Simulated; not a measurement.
# CdTeO4: a trial structure relaxed

The task: take a trial cell of CdTeO4 to zero force and stress.

Computed with an electronic-structure code (DFT PBE, scalar-relativistic, plane waves, PAW, unless a step's input says otherwise).

1 further run of the same task is left out (it didn't finish).

### Step 1. The structure to begin with

The structure is hexagonal, space group P6/mmm (No. 191). Conventional cell: a = 4.605 Å, b = 4.605 Å, c = 5.465 Å, α = 90.00°, β = 90.00°, γ = 120.00°. Around Cd (site symmetry 6/mmm) lie 2 Te at 2.73 Å. Te (site symmetry 6/mmm) has 2 Cd at 2.73 Å in its first shell of neighbours. O (site symmetry 3m) has 1 O at 1.93 Å in its first shell of neighbours.

Coordinates:

```cif
data_structure
_symmetry_space_group_name_H-M 'P 1'
_symmetry_Int_Tables_number 1
_cell_length_a 4.6048
_cell_length_b 4.6048
_cell_length_c 5.4646
_cell_angle_alpha 90.000
_cell_angle_beta 90.000
_cell_angle_gamma 120.000
_cell_volume 100.35
loop_
_atom_site_label
_atom_site_type_symbol
_atom_site_fract_x
_atom_site_fract_y
_atom_site_fract_z
_atom_site_occupancy
Cd1 Cd 0.00000 0.00000 0.50000 1
Te1 Te 0.00000 0.00000 0.00000 1
O1 O 0.33333 0.66667 0.82312 1
O2 O 0.66667 0.33333 0.82312 1
O3 O 0.66667 0.33333 0.17688 1
O4 O 0.33333 0.66667 0.17688 1
```

A structure generator made this guess: random cell by space group and Wyckoff sites (P6/mmm, No. 191). Lengths come from tabulated atomic sizes and are only a guess.

### Step 2. The guess as it stands, on a coarse mesh

Input file input.yaml:

```yaml
crystal:
  lattice:
    - [4.60483094, 0.0, 0.0]
    - [-2.30241547, 3.98790057, 0.0]
    - [0.0, 0.0, 5.46462892]
  atoms:
    - { symbol: Cd, position: [0.0, 0.0, 0.5] }
    - { symbol: Te, position: [0.0, 0.0, 0.0] }
    - { symbol: O, position: [0.33333333, 0.66666667, 0.82312143] }
    - { symbol: O, position: [0.66666667, 0.33333333, 0.82312143] }
    - { symbol: O, position: [0.66666667, 0.33333333, 0.17687857] }
    - { symbol: O, position: [0.33333333, 0.66666667, 0.17687857] }
basis:
  ecutwfc: 420
kpoints:
  mp_grid: { grid: [6, 6, 4] }
hamiltonian:
  xc: pbe
scf:
  occupations: { method: gaussian, width: 0.1 }
  lower_state_search: "off"
output:
  forces: true
  stress: true
  eigenvalues: true
```

Started as:

```
$ dft run input.yaml --threads 1 --pin off --max-ram 2560MiB --backend cpu --events-out ev --progress --plain --runs-dir out
```

Output, shortened:

```text
[...]
SCF converged after 7 iterations
Free energy (F): -17488.347817 eV
[...]
E sigma→0 (E₀):  -17488.327562 eV
Entropy (-TS):   -0.040510 eV (-6.752 meV/atom)
Fermi energy:    6.686802 eV
[...]
--- Forces (eV/Å), atoms counted from 1 ---
  atom   1  Cd     0.00000000     0.00000000     0.00000000
  atom   2  Te    -0.00000000     0.00000000     0.00000000
  atom   3  O      0.00000000     0.00000000     2.15285915
  atom   4  O      0.00000000    -0.00000000     2.15285915
  atom   5  O     -0.00000000    -0.00000000    -2.15285915
  atom   6  O      0.00000000     0.00000000    -2.15285915
[...]
--- Stress (GPa, compression-positive) ---
      -12.970435       0.000000       0.000000
       -0.000000     -12.970435       0.000000
        0.000000       0.000000     -11.400048
  P = ⅓ Tr σ = -12.4470 GPa (-124.470 kbar)
--- Band table (eV; the first three rows and the last of 21) ---
[...]
```

Wall time 8.1 s (1 thread of Intel Xeon at 2.50GHz (Skylake/Cascade Lake), shared host); peak memory 0.41 GiB.

The probe gives pressure -12.4 GPa, largest force 2.15 eV/Å, gap on this mesh none (metal). A cheap, loose relaxation comes first.

(Continued in part 2 of 3.)
